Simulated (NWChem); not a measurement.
System: imidazole (C3H4N2); SMILES c1c[nH]cn1

All runs: NWChem. Coordinates come from a PBE0/def2-SVP optimisation.

For level B3LYP/def2-TZVP:

| Quantity | Value |
|---|---|
| highest occupied level (eV) | -6.46 |
| orbital gap (eV) | 6.86 |

Task: What are these values for level PW6B95/def2-TZVP?

Result: 
- highest occupied level (eV): -6.73
- orbital gap (eV): 7.48
